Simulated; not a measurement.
# BH2O3 with multiplicity 2: molecular dynamics, part 2 of 2

Purpose: to follow the molecule's vibrations and see whether its bonds hold. The start is relaxed first. Runs: 100 steps of 0.25 fs at constant energy, with velocities drawn for 700 K; 100 steps of 2.5 fs at constant energy (fourth-order Milne integrator), with velocities drawn for 700 K; 100 steps of 0.5 fs at constant energy, with velocities drawn for 1500 K. SMILES of the start: [O]B(O)O.

UKS PBE0/6-31G. The steps go on from the part before.

### 10 Run 3

100 steps of 0.5 fs at constant energy, with velocities drawn for 1500 K, starting from the last frame of an earlier run, with new velocities. H is given a mass of 2.014 u.

Contents of input.yaml:

```yaml
crystal:
  periodic: [false, false, false]
  atoms:
    - { symbol: O, position_ang: [-1.133101, -1.302154, 0.090597] }
    - { symbol: B, position_ang: [-0.118999, -0.326229, 0.078872] }
    - { symbol: O, position_ang: [1.216305, -0.596188, 0.491423] }
    - { symbol: O, position_ang: [-0.429047, 0.953793, -0.419324] }
    - { symbol: H, position_ang: [1.916375, -0.024928, 0.26329] }
    - { symbol: H, position_ang: [-1.382683, 0.951224, -0.634238] }
magnetization:
  spin_polarized: true
  initial_magnetization: 1
basis:
  gaussian: { orbitals: "6-31G" }
hamiltonian:
  xc: pbe0
md:
  timestep: 0.5
  n_steps: 100
  ensemble: nve
  temperature: 1500.0
  initial_velocities: maxwell_boltzmann
  seed: 485114
  masses: [{ species: H, mass: 2.014 }]
```

The run is started by

```sh
dft run input.yaml --threads 1 --pin off --max-ram 2048MiB --backend cpu --events-out ev --progress --plain --runs-dir out
```

Standard output (excerpt; [...] marks lines left out):

```text
Warning: RAYON_NUM_THREADS=1 ignored (pool sized by the plan → 1); use --threads N
[...]
Functional definition: PBE0
[...]
474 factors; integrals over basis functions are off by at most 1.7e-4 eV
[...]
mean field -6841.70102577 eV, -251.4278752255 hartree, gradient 6.3e-6 eV, S^2 0.752726; 2 other end points of the search recorded, 0 dependent functions left out
[...]
reference -6841.70103834 eV, -251.4278756876 hartree; 16, 15 occupied and 24, 25 virtual orbitals, 474 factors
md step     0: t =     0.00 fs  T =  1500.0 K  F+E_penalty+E_count = -6841.70102577 eV  E_kin = 0.775560 eV  conserved = -6840.92546578 eV  (67 SCF iters)
[...]
md step    12: t =     6.00 fs  T =   832.6 K  F+E_penalty+E_count = -6841.35528815 eV  E_kin = 0.430501 eV  conserved = -6840.92478668 eV  (57 SCF iters)
[...]
md step    24: t =    12.00 fs  T =   979.9 K  F+E_penalty+E_count = -6841.43155387 eV  E_kin = 0.506637 eV  conserved = -6840.92491672 eV  (54 SCF iters)
[...]
md step    36: t =    18.00 fs  T =  1435.8 K  F+E_penalty+E_count = -6841.66816831 eV  E_kin = 0.742372 eV  conserved = -6840.92579662 eV  (44 SCF iters)
[...]
md step    48: t =    24.00 fs  T =   802.5 K  F+E_penalty+E_count = -6841.33998181 eV  E_kin = 0.414914 eV  conserved = -6840.92506792 eV  (44 SCF iters)
md step    49: t =    24.50 fs  T =   755.0 K  F+E_penalty+E_count = -6841.31519928 eV  E_kin = 0.390379 eV  conserved = -6840.92482035 eV  (48 SCF iters)
```

### 11 More of the same log: dynamics from the last frame of an earlier run

Output, continued (excerpt; [...] marks lines left out):

```text
md step    50: t =    25.00 fs  T =   721.4 K  F+E_penalty+E_count = -6841.29765785 eV  E_kin = 0.373016 eV  conserved = -6840.92464220 eV  (43 SCF iters)
[...]
md step    62: t =    31.00 fs  T =   640.2 K  F+E_penalty+E_count = -6841.25586945 eV  E_kin = 0.331011 eV  conserved = -6840.92485821 eV  (56 SCF iters)
[...]
md step    74: t =    37.00 fs  T =   386.2 K  F+E_penalty+E_count = -6841.12407306 eV  E_kin = 0.199703 eV  conserved = -6840.92436976 eV  (45 SCF iters)
[...]
md step    86: t =    43.00 fs  T =   652.6 K  F+E_penalty+E_count = -6841.26224764 eV  E_kin = 0.337398 eV  conserved = -6840.92484938 eV  (45 SCF iters)
[...]
md step    98: t =    49.00 fs  T =   338.0 K  F+E_penalty+E_count = -6841.09895097 eV  E_kin = 0.174745 eV  conserved = -6840.92420561 eV  (37 SCF iters)
[...]
md step    99: t =    49.50 fs  T =   301.8 K  F+E_penalty+E_count = -6841.08021288 eV  E_kin = 0.156031 eV  conserved = -6840.92418175 eV  (37 SCF iters)
[...]
md step   100: t =    50.00 fs  T =   298.0 K  F+E_penalty+E_count = -6841.07859111 eV  E_kin = 0.154103 eV  conserved = -6840.92448854 eV  (49 SCF iters)
Total energy: -6841.07860388 eV, -251.4050016428 hartree
Atom 0 at    -1.023403    -1.347988     0.119857 Å, force    -1.527588    -1.563277     0.338305 eV/Å
Atom 1 at    -0.210216    -0.296386     0.116318 Å, force     4.100987     1.283117    -0.338913 eV/Å
Atom 2 at     1.166591    -0.571769     0.385600 Å, force    -2.918264    -1.688298    -1.140180 eV/Å
Atom 3 at    -0.477193     0.877122    -0.478656 Å, force     0.268401    -0.825354    -0.397320 eV/Å
Atom 4 at     1.796508    -0.165903     0.929526 Å, force     1.184168     1.247947     1.260522 eV/Å
Atom 5 at    -0.867260     1.711209    -0.421923 Å, force    -1.107704     1.545864     0.277586 eV/Å
Dipole moment:     0.043888     0.771992     0.356940 e Å
```

Wall time 3.6 min (1 thread of an Arm CPU, shared host); peak memory 0.2 GiB.

### 12 The trajectory

One step in 6; energies are changes from step 0:

| time (fs) | T (K) | potential energy change (meV/atom) | total energy change (meV/atom) |
| --- | --- | --- | --- |
| 0.0 | 1500 | 0.0 | 0.00 |
| 3.0 | 1144 | 30.7 | 0.01 |
| 6.0 | 833 | 57.6 | 0.11 |
| 9.0 | 908 | 51.0 | 0.01 |
| 12.0 | 980 | 44.9 | 0.09 |
| 15.0 | 1326 | 14.9 | -0.04 |
| 18.0 | 1436 | 5.5 | -0.06 |
| 21.0 | 1099 | 34.6 | 0.04 |
| 24.0 | 802 | 60.2 | 0.07 |
| 27.0 | 761 | 63.7 | 0.04 |
| 30.0 | 727 | 66.6 | 0.03 |
| 33.0 | 591 | 78.4 | 0.07 |
| 36.0 | 480 | 87.9 | 0.03 |
| 39.0 | 496 | 86.6 | 0.05 |
| 42.0 | 658 | 72.6 | 0.05 |
| 45.0 | 737 | 65.7 | -0.01 |
| 48.0 | 495 | 86.7 | 0.06 |
| 50.0 | 298 | 103.7 | 0.16 |

time (fs), T (K) and a bar:
```
      0.0       1500 ##############################
      2.0       1235 #######################
      4.5        983 #################
      6.5        807 #############
      8.5        868 ##############
     11.0        991 #################
     13.0       1016 ##################
     15.0       1326 ##########################
     17.5       1476 #############################
     19.5       1259 ########################
     21.5       1054 ###################
     24.0        802 #############
     26.0        711 ##########
     28.5        813 #############
     30.5        682 ##########
     32.5        585 #######
     35.0        575 #######
     37.0        386 ##
     39.0        496 #####
     41.5        665 #########
     43.5        663 #########
     45.5        754 ###########
     48.0        495 #####
     50.0        298
```

### 13 Frames from the trajectory

Extended XYZ, with forces in eV/Å:

```xyz
6
time_fs=6.0 T=833 dE=0.3457
O    -1.108   -1.317    0.108    0.698    0.993   -0.029
B    -0.105   -0.283    0.043    1.956   -1.617    0.551
O     1.156   -0.619    0.477    1.199    1.060   -0.276
O    -0.402    0.971   -0.446   -2.545   -1.093    0.431
H     1.915    0.054    0.388   -1.745   -1.283    0.180
H    -1.397    0.799   -0.379    0.437    1.940   -0.856
6
time_fs=12.5 T=987 dE=0.2660
O    -1.063   -1.310    0.126    0.559    0.993   -0.277
B    -0.043   -0.285    0.017   -4.149   -0.796   -0.915
O     1.109   -0.635    0.460    2.073   -2.136    0.856
O    -0.423    0.963   -0.462   -0.221   -0.681    0.548
H     1.749    0.026    0.538    2.264    1.657    0.343
H    -1.375    0.968   -0.265   -0.526    0.964   -0.555
6
time_fs=19.0 T=1321 dE=0.0925
O    -1.010   -1.283    0.137   -1.787   -1.465   -0.185
B    -0.094   -0.315   -0.031    0.485    0.995    0.722
O     1.127   -0.672    0.462    2.158    1.888    0.386
O    -0.462    0.940   -0.466   -1.167    1.119    0.269
H     1.760    0.087    0.719   -1.227   -1.577   -0.666
H    -1.370    1.333   -0.272    1.539   -0.961   -0.526
6
time_fs=25.0 T=721 dE=0.4034
O    -0.997   -1.287    0.144   -2.254   -2.362   -0.002
B    -0.138   -0.311   -0.057    3.362    1.656    1.641
O     1.181   -0.683    0.468   -3.145   -0.782   -2.078
O    -0.510    0.936   -0.464    1.670   -0.294   -0.427
H     1.690    0.011    0.826    1.283    1.711    0.734
H    -1.214    1.553   -0.351   -0.916    0.070    0.132
6
time_fs=31.0 T=640 dE=0.4452
O    -1.025   -1.335    0.149    0.468    0.680   -0.494
B    -0.094   -0.268   -0.032   -0.356   -1.328    1.406
O     1.191   -0.689    0.444   -0.224    2.526    0.428
O    -0.535    0.934   -0.469    0.332    1.165   -0.207
H     1.701    0.037    0.957   -0.855   -1.492   -1.251
H    -1.112    1.726   -0.428    0.635   -1.551    0.119
6
time_fs=37.5 T=372 dE=0.5844
O    -1.048   -1.372    0.144    1.474    1.905   -0.339
B    -0.061   -0.256    0.038   -3.471   -0.918   -0.675
O     1.185   -0.652    0.417   -1.022   -0.835   -0.933
O    -0.540    0.939   -0.479    2.238   -2.985    0.463
H     1.662   -0.075    0.965    1.796    1.448    1.217
H    -0.985    1.747   -0.478   -1.015    1.384    0.267
6
time_fs=44.0 T=683 dE=0.4227
O    -1.038   -1.367    0.131    0.300    0.691    0.074
B    -0.135   -0.279    0.091   -0.162    0.051   -0.692
O     1.172   -0.612    0.390    1.024    0.660    1.661
O    -0.509    0.906   -0.480   -0.392    1.125    0.099
H     1.780   -0.099    1.014   -1.274   -0.789   -1.438
H    -0.928    1.798   -0.476    0.504   -1.739    0.296
6
time_fs=50.0 T=298 dE=0.6224
O    -1.023   -1.348    0.120   -1.528   -1.563    0.338
B    -0.210   -0.296    0.116    4.101    1.283   -0.339
O     1.167   -0.572    0.386   -2.918   -1.688   -1.140
O    -0.477    0.877   -0.479    0.268   -0.825   -0.397
H     1.796   -0.166    0.929    1.184    1.248    1.260
H    -0.867    1.711   -0.422   -1.108    1.546    0.278
```

Reading of run 3. The temperature starts at 1500 K and averages 611 K in the second half, where it ranges from 298 to 813 K. The total energy strays from its start by at most 0.21 meV/atom, 0.3 % of the mean kinetic energy, which is good for a step of 0.5 fs. No bond forms or breaks.

### 14 Outcome

This closing draws on all 2 parts.

| quantity | value |
| --- | --- |
| relaxation of the start | 11 moves, 1.239 eV lower |
| run 1: length | 100 steps of 0.25 fs |
| run 1: temperature, first and last step | 700 and 208 K |
| run 1: temperature, second half | mean 383 K, from 208 to 545 K |
| run 1: potential energy, second half | +27 meV/atom from this run's first step |
| run 1: largest change of the total energy | 0.09 meV/atom |
| run 1: bonds formed or broken | 0 |
| run 2: length | 100 steps of 2.5 fs |
| run 2: temperature, first and last step | 700 and 90543 K |
| run 2: temperature, second half | mean 77725 K, from 18140 to 123388 K |
| run 2: potential energy, second half | +1697 meV/atom from this run's first step |
| run 2: largest change of the total energy | 17515.30 meV/atom |
| run 2: bonds formed or broken | 2 |
| run 3: length | 100 steps of 0.5 fs |
| run 3: temperature, first and last step | 1500 and 298 K |
| run 3: temperature, second half | mean 611 K, from 298 to 813 K |
| run 3: potential energy, second half | +77 meV/atom from this run's first step |
| run 3: largest change of the total energy | 0.21 meV/atom |
| run 3: bonds formed or broken | 0 |

What this shows: Mean temperatures of the second halves: 383 K, none that means anything (unstable run), 611 K. Bonds changed in run 2 (an artefact of the unstable or too long step). Averages from a run of 50 fs with 6 atoms are rough. The nuclei move classically, without zero-point motion, which matters most for hydrogen. The basis is very small, so the numbers are rough.
